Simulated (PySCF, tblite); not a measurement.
# C4H2N2S: vibronic structure

Aim: compute the vibronic structure of C4H2N2S (`N#Cc1cncs1`).

Programs: tblite 0.8.0 and PySCF 2.14.0, with routines of our own; each step states its level. All values are computed. Atoms count from 0.

## (1) The starting structure

9 atoms, charge 0, multiplicity 1; geometry from: force field or distance geometry start.

## (2) Geometry optimisation with GFN2-xTB

The job: settings as JSON, then the geometry in Å.

```
{"job": {"kind": "relax", "xc": "GFN2-xTB", "basis": "xTB"}, "charge": 0, "multiplicity": 1}
N      3.337100     0.082100    -0.005600
C      2.160800     0.131100    -0.026400
C      0.740600     0.156400    -0.043000
C     -0.122100    -0.833400     0.282900
N     -1.407500    -0.610800     0.201900
C     -1.851400     0.552600    -0.218600
S     -0.239000     1.523300    -0.536100
H      0.276100    -1.821200     0.643700
H     -2.881000     0.825900    -0.324000
```

Started as:

```
OMP_NUM_THREADS=1 python excited_run.py task.json out
```

The driver reads the jobs from task.json and runs them one after another.

The program printed:

```text
step      E/eV     max force
  0    -505.83263    4.664
  1    -505.88935    9.806
  2    -506.12341    3.793
  3    -506.29815    2.074
  4    -506.40779    1.149
  5    -506.50162    1.298
  6    -506.52260    0.649
  7    -506.53870    0.377
  8    -506.54454    0.286
  9    -506.54840    0.155
 10    -506.55046    0.156
 11    -506.55230    0.204
 12    -506.55348    0.158
 13    -506.55445    0.101
 14    -506.55540    0.129
 15    -506.55634    0.160
 16    -506.55721    0.125
 17    -506.55812    0.109
 18    -506.55913    0.106
 19    -506.56013    0.104
 20    -506.56089    0.106
 21    -506.56138    0.082
 22    -506.56171    0.043
 23    -506.56187    0.033
 24    -506.56193    0.018
 25    -506.56195    0.015
 26    -506.56196    0.012
 27    -506.56197    0.009
```

The steps of the relaxation:

| step | energy from step 0 (eV) | largest force (eV/Å) |
| --- | --- | --- |
| 0 | 0.0000 | 4.6640 |
| 1 | -0.0567 | 9.8060 |
| 2 | -0.2908 | 3.7926 |
| 3 | -0.4655 | 2.0744 |
| 4 | -0.5752 | 1.1493 |
| 5 | -0.6690 | 1.2984 |
| 6 | -0.6900 | 0.6495 |
| 7 | -0.7061 | 0.3766 |
| 8 | -0.7119 | 0.2855 |
| 9 | -0.7158 | 0.1551 |
| 10 | -0.7178 | 0.1560 |
| 11 | -0.7197 | 0.2036 |
| 12 | -0.7208 | 0.1581 |
| 13 | -0.7218 | 0.1006 |
| 14 | -0.7228 | 0.1294 |
| 15 | -0.7237 | 0.1604 |
| 16 | -0.7246 | 0.1250 |
| 17 | -0.7255 | 0.1093 |
| 18 | -0.7265 | 0.1056 |
| 19 | -0.7275 | 0.1042 |
| 20 | -0.7283 | 0.1062 |
| 21 | -0.7287 | 0.0821 |
| 22 | -0.7291 | 0.0434 |
| 23 | -0.7292 | 0.0330 |
| 24 | -0.7293 | 0.0181 |
| 25 | -0.7293 | 0.0149 |
| 26 | -0.7293 | 0.0122 |
| 27 | -0.7293 | 0.0090 |

Distances of close pairs at the start and the end, largest changes first:

| bond | before (Å) | after (Å) | change (Å) |
| --- | --- | --- | --- |
| C5–S6 | 1.909 | 1.733 | -0.176 |
| C3–H7 | 1.124 | 1.075 | -0.050 |
| C3–N4 | 1.307 | 1.343 | +0.036 |
| N0–C1 | 1.178 | 1.147 | -0.031 |
| N4–C5 | 1.314 | 1.284 | -0.030 |
| C1–C2 | 1.421 | 1.397 | -0.024 |
| C2–C3 | 1.353 | 1.375 | +0.023 |
| C2–S6 | 1.752 | 1.736 | -0.016 |

The next job starts from the end point, and lists it.

## (3) Harmonic vibrations with GFN2-xTB

The job: settings as JSON, then the geometry in Å.

```
{"job": {"kind": "ir", "xc": "GFN2-xTB", "basis": "xTB"}, "charge": 0, "multiplicity": 1}
N      3.229708     0.198499    -0.041788
C      2.083071     0.173760    -0.043751
C      0.686725     0.136602    -0.043863
C     -0.129004    -0.910520     0.316538
N     -1.445099    -0.664171     0.217177
C     -1.679802     0.526288    -0.203708
S     -0.280053     1.494151    -0.530527
H      0.212815    -1.870585     0.657284
H     -2.664799     0.921969    -0.352541
```

The program printed:

```text
mode    cm-1     km/mol
  1     144.0      7.48
  2     144.9      6.42
  3     389.8      3.27
  4     477.6      1.94
  5     498.8      2.51
  6     541.7      0.31
  7     587.2     11.77
  8     693.1      0.26
  9     729.7      6.41
 10     776.5      5.97
 11     823.6      3.18
 12     842.3     60.02
 13    1109.1      4.22
 14    1131.5     16.00
 15    1139.7      1.16
 16    1321.2     30.75
 17    1432.9     47.00
 18    1509.4    115.58
 19    2364.8    194.50
 20    3145.6      2.14
 21    3163.5      0.00
```

The strongest bands and the atoms that carry them (share of the mass-weighted mode):

| cm⁻¹ | km/mol | atoms |
| --- | --- | --- |
| 144 | 7.5 | N0 45 %, S6 21 %, C2 11 % |
| 587 | 11.8 | N4 32 %, C3 19 %, C2 18 %, C5 13 % |
| 842 | 60.0 | C5 43 %, N4 24 %, H8 14 % |
| 1132 | 16.0 | H7 38 %, C2 19 %, H8 16 %, C3 11 % |
| 1321 | 30.8 | C3 38 %, N4 36 % |
| 1433 | 47.0 | C2 36 %, C3 22 %, C5 19 %, N4 19 % |
| 1509 | 115.6 | N4 31 %, C5 29 %, C2 21 %, C3 14 % |
| 2365 | 194.5 | C1 60 %, N0 39 % |

## (4) Vibronic structure: TDA BHandHLYP/def2-SVP

The job, as its differences from that of step 3:

```diff
@@ -1,2 +1,2 @@
-{"job": {"kind": "ir", "xc": "GFN2-xTB", "basis": "xTB"}, "charge": 0, "multiplicity": 1}
+{"job": {"kind": "vib", "xc": "BHandHLYP", "basis": "def2-SVP", "tda": true}, "charge": 0, "multiplicity": 1}
 N      3.229708     0.198499    -0.041788
```

With the program's defaults for keys left out, this is: TDA BHandHLYP/def2-SVP vertical-gradient vibronic structure (displaced harmonic oscillators, Condon), gas phase.

The program printed:

```text
final grid: 42224 points
cycle   1  E = -660.7184094723  dE =  1.633e+00  |g| = 5.426e-01  |ddm| = 4.072e+00
cycle   2  E = -660.6292997382  dE =  8.911e-02  |g| = 8.731e-01  |ddm| = 1.441e+00
cycle   3  E = -660.8007475415  dE = -1.714e-01  |g| = 7.195e-02  |ddm| = 8.921e-01
cycle   4  E = -660.8012668424  dE = -5.193e-04  |g| = 6.276e-02  |ddm| = 1.596e-01
cycle   5  E = -660.8022217973  dE = -9.550e-04  |g| = 8.682e-03  |ddm| = 6.908e-02
cycle   6  E = -660.8022410986  dE = -1.930e-05  |g| = 3.271e-03  |ddm| = 1.787e-02
cycle   7  E = -660.8022444248  dE = -3.326e-06  |g| = 1.165e-03  |ddm| = 6.483e-03
cycle   8  E = -660.8022448616  dE = -4.369e-07  |g| = 4.829e-04  |ddm| = 2.514e-03
cycle   9  E = -660.8022449419  dE = -8.023e-08  |g| = 1.976e-04  |ddm| = 9.075e-04
cycle  10  E = -660.8022449530  dE = -1.110e-08  |g| = 5.763e-05  |ddm| = 3.436e-04
cycle  11  E = -660.8022449542  dE = -1.270e-09  |g| = 1.898e-05  |ddm| = 1.072e-04
cycle  12  E = -660.8022449544  dE = -1.615e-10  |g| = 4.966e-06  |ddm| = 4.866e-05
converged SCF energy = -660.8022449544

Singlet excitations (eV, f): 5.475 (0.0001)  5.738 (0.2952)  6.303 (0.0645)  6.332 (0.0004)  6.750 (0.0001)  6.971 (0.0001)

State S1  5.4747 eV  f = 0.00014  H-2->L 0.95
  relaxed dipole 5.139 D, largest gradient of the excitation energy 0.0945 Eh/bohr
  mode    cm-1        S   lambda/meV  Raman
   12    842.3    4.1994     438.6   1.000
   17   1432.9    0.5048      89.7   0.348
   16   1321.2    0.3349      54.9   0.196
    9    729.7    0.3408      30.8   0.061
   13   1109.1    0.0973      13.4   0.040
   15   1139.7    0.0943      13.3   0.041
   19   2364.8    0.0430      12.6   0.081
   18   1509.4    0.0239       4.5   0.018
    5    498.8    0.0643       4.0   0.005
   21   3163.5    0.0055       2.2   0.019
    8    693.1    0.0104       0.9   0.002
   14   1131.5    0.0063       0.9   0.003
  reorganisation energy 0.6672 eV, total S 5.744, 0-0 4.8075 eV
  absorption maximum 5.322 eV, width 0.648 eV

State S2  5.7381 eV  f = 0.29517  H->L 0.87
  relaxed dipole 2.377 D, largest gradient of the excitation energy 0.0943 Eh/bohr
  mode    cm-1        S   lambda/meV  Raman
   17   1432.9    1.7428     309.6   1.000
   19   2364.8    0.2307      67.6   0.360
    8    693.1    0.6140      52.8   0.082
   16   1321.2    0.1470      24.1   0.072
    4    477.6    0.2529      15.0   0.016
    5    498.8    0.1803      11.2   0.013
   18   1509.4    0.0586      11.0   0.037
   15   1139.7    0.0656       9.3   0.024
   13   1109.1    0.0397       5.5   0.014
    9    729.7    0.0593       5.4   0.009
    1    144.0    0.1593       2.8   0.001
   12    842.3    0.0254       2.7   0.005
  reorganisation energy 0.5185 eV, total S 3.586, 0-0 5.2196 eV
  absorption maximum 5.574 eV, width 0.578 eV

State S3  6.3029 eV  f = 0.06446  H-1->L 0.77, H->L+2 0.12
  relaxed dipole 4.022 D, largest gradient of the excitation energy 0.0694 Eh/bohr
  mode    cm-1        S   lambda/meV  Raman
   12    842.3    0.6847      71.5   0.814
    8    693.1    0.6821      58.6   0.549
   17   1432.9    0.2905      51.6   1.000
   19   2364.8    0.0771      22.6   0.722
   14   1131.5    0.1589      22.3   0.341
   13   1109.1    0.1526      21.0   0.315
    9    729.7    0.1366      12.4   0.122
   15   1139.7    0.0734      10.4   0.160
    4    477.6    0.1750      10.4   0.067
    1    144.0    0.2179       3.9   0.008
   18   1509.4    0.0172       3.2   0.066
  reorganisation energy 0.2904 eV, total S 2.681, 0-0 6.0125 eV
  absorption maximum 6.200 eV, width 0.462 eV

State T1  3.3266 eV  f = 0.00000  H->L 0.94
  relaxed dipole 2.814 D, largest gradient of the excitation energy 0.1024 Eh/bohr
  mode    cm-1        S   lambda/meV  Raman
   17   1432.9    2.3760     422.1   1.000
    8    693.1    0.6779      58.2   0.067
   18   1509.4    0.2775      51.9   0.130
   19   2364.8    0.1218      35.7   0.140
   15   1139.7    0.2318      32.8   0.062
    9    729.7    0.3417      30.9   0.037
   16   1321.2    0.1197      19.6   0.043
    4    477.6    0.2433      14.4   0.011
   13   1109.1    0.0809      11.1   0.020
   12    842.3    0.0601       6.3   0.009
    5    498.8    0.0926       5.7   0.005
    1    144.0    0.2963       5.3   0.001
  reorganisation energy 0.6959 eV, total S 4.927, 0-0 2.6307 eV
  absorption maximum 3.165 eV, width 0.740 eV
```

Wall time 14 s (1 thread of Arm Neoverse V2, shared host); peak memory 0.58 GiB.

## (5) Vibronic structure: TDA BHandHLYP/6-31G*

The job, as its differences from that of step 4:

```diff
@@ -1,2 +1,2 @@
-{"job": {"kind": "vib", "xc": "BHandHLYP", "basis": "def2-SVP", "tda": true}, "charge": 0, "multiplicity": 1}
+{"job": {"kind": "vib", "xc": "BHandHLYP", "basis": "6-31G*", "tda": true, "fwhm_ev": 0.01, "nstates": 4, "scf": {"max_cycle": 79, "conv": 0.001}, "maxiter": 30}, "charge": 0, "multiplicity": 1}
 N      3.229708     0.198499    -0.041788
```

Method: TDA BHandHLYP/6-31G* vertical-gradient vibronic structure (displaced harmonic oscillators, Condon), gas phase.

The program printed:

```text
final grid: 42224 points
cycle   1  E = -661.0226405788  dE =  1.702e+00  |g| = 5.285e-01  |ddm| = 3.745e+00
cycle   2  E = -660.9376365636  dE =  8.500e-02  |g| = 8.543e-01  |ddm| = 1.437e+00
cycle   3  E = -661.1016191179  dE = -1.640e-01  |g| = 6.927e-02  |ddm| = 9.302e-01
cycle   4  E = -661.1020576285  dE = -4.385e-04  |g| = 6.309e-02  |ddm| = 1.312e-01
cycle   5  E = -661.1030309347  dE = -9.733e-04  |g| = 7.881e-03  |ddm| = 6.846e-02
converged SCF energy = -661.1030309347

Singlet excitations (eV, f): 5.515 (0.0001)  5.723 (0.2862)  6.123 (0.0000)  6.296 (0.0663)

State S1  5.5148 eV  f = 0.00013  H-2->L 0.95
  relaxed dipole 5.140 D, largest gradient of the excitation energy 0.0959 Eh/bohr
  mode    cm-1        S   lambda/meV  Raman
   12    842.3    4.2807     447.0   1.000
   17   1432.9    0.5109      90.8   0.345
   16   1321.2    0.3331      54.6   0.191
    9    729.7    0.3805      34.4   0.067
   15   1139.7    0.1118      15.8   0.048
   13   1109.1    0.1034      14.2   0.042
   19   2364.8    0.0476      14.0   0.088
   18   1509.4    0.0267       5.0   0.020
    5    498.8    0.0681       4.2   0.006
   21   3163.5    0.0055       2.2   0.018
  reorganisation energy 0.6841 eV, total S 5.885, 0-0 4.8308 eV
  absorption maximum 5.249 eV, width 0.582 eV

State S2  5.7232 eV  f = 0.28624  H->L 0.87
  relaxed dipole 2.415 D, largest gradient of the excitation energy 0.0952 Eh/bohr
  mode    cm-1        S   lambda/meV  Raman
   17   1432.9    1.7342     308.1   1.000
   19   2364.8    0.2343      68.7   0.368
    8    693.1    0.5828      50.1   0.079
   16   1321.2    0.1470      24.1   0.072
    4    477.6    0.2542      15.1   0.016
    5    498.8    0.1836      11.4   0.013
   18   1509.4    0.0576      10.8   0.037
   15   1139.7    0.0623       8.8   0.023
   13   1109.1    0.0383       5.3   0.013
    9    729.7    0.0479       4.3   0.007
    1    144.0    0.1298       2.3   0.001
   12    842.3    0.0200       2.1   0.004
  reorganisation energy 0.5126 eV, total S 3.501, 0-0 5.2107 eV
  absorption maximum 5.565 eV, width 0.362 eV

State S4  6.2956 eV  f = 0.06630  H-1->L 0.77, H->L+2 0.11
  relaxed dipole 4.071 D, largest gradient of the excitation energy 0.0677 Eh/bohr
  mode    cm-1        S   lambda/meV  Raman
   12    842.3    0.6729      70.3   0.789
    8    693.1    0.6132      52.7   0.487
   17   1432.9    0.2946      52.3   1.000
   19   2364.8    0.0755      22.1   0.698
   14   1131.5    0.1491      20.9   0.315
   13   1109.1    0.1502      20.7   0.305
    9    729.7    0.1212      11.0   0.107
    4    477.6    0.1509       8.9   0.057
   15   1139.7    0.0620       8.8   0.133
    1    144.0    0.2735       4.9   0.009
   18   1509.4    0.0163       3.1   0.062
  reorganisation energy 0.2780 eV, total S 2.594, 0-0 6.0177 eV
  absorption maximum 6.122 eV, width 0.302 eV

State T1  3.2774 eV  f = 0.00000  H->L 0.94
  relaxed dipole 2.827 D, largest gradient of the excitation energy 0.1045 Eh/bohr
  mode    cm-1        S   lambda/meV  Raman
   17   1432.9    2.4682     438.5   1.000
    8    693.1    0.6538      56.2   0.062
   18   1509.4    0.2634      49.3   0.118
   19   2364.8    0.1177      34.5   0.130
   15   1139.7    0.2415      34.1   0.062
    9    729.7    0.2860      25.9   0.030
   16   1321.2    0.1345      22.0   0.046
    4    477.6    0.2509      14.9   0.011
   13   1109.1    0.0839      11.5   0.020
    5    498.8    0.0918       5.7   0.005
   12    842.3    0.0497       5.2   0.007
    1    144.0    0.2677       4.8   0.001
  reorganisation energy 0.7041 eV, total S 4.915, 0-0 2.5734 eV
  absorption maximum 3.105 eV, width 0.730 eV
```

It took 11 s on 1 thread of Arm Neoverse V2, shared host; peak memory 0.62 GiB.

The run ended normally, but its values are not to be used for the molecule: the SCF threshold of 0.001 Eh is far too loose.

## (6) Summary of results

```
                                                                                        quantity                               value
                                                       strongest single infrared mode (GFN2-xTB)               2365 cm⁻¹, 194 km/mol
                                                                    zero-point energy (GFN2-xTB)                       32.8 kcal/mol
S1: vertical, reorganisation, 0-0, total S (step 4, TDA BHandHLYP/def2-SVP, modes from GFN2-xTB)            5.47, 0.67, 4.81 eV; 5.7
S2: vertical, reorganisation, 0-0, total S (step 4, TDA BHandHLYP/def2-SVP, modes from GFN2-xTB)            5.74, 0.52, 5.22 eV; 3.6
S3: vertical, reorganisation, 0-0, total S (step 4, TDA BHandHLYP/def2-SVP, modes from GFN2-xTB)            6.30, 0.29, 6.01 eV; 2.7
                                                                                            runs  0 failed, 1 ended on unsound input
```

What this shows: No mode is imaginary among the 21: a minimum at this level. The strongest single mode, at 2365 cm⁻¹, moves mainly C1 and N0. GFN2-xTB is a fitted tight-binding method: band positions and strengths are rough. Its intensities can rank the bands wrongly. Some states lie very close; unless symmetry makes them partners, their order is unsure. The vibronic model keeps the ground-state modes (from xTB) and shifts them along the gradient alone, so it can miss much of the relaxation that a full optimisation finds.
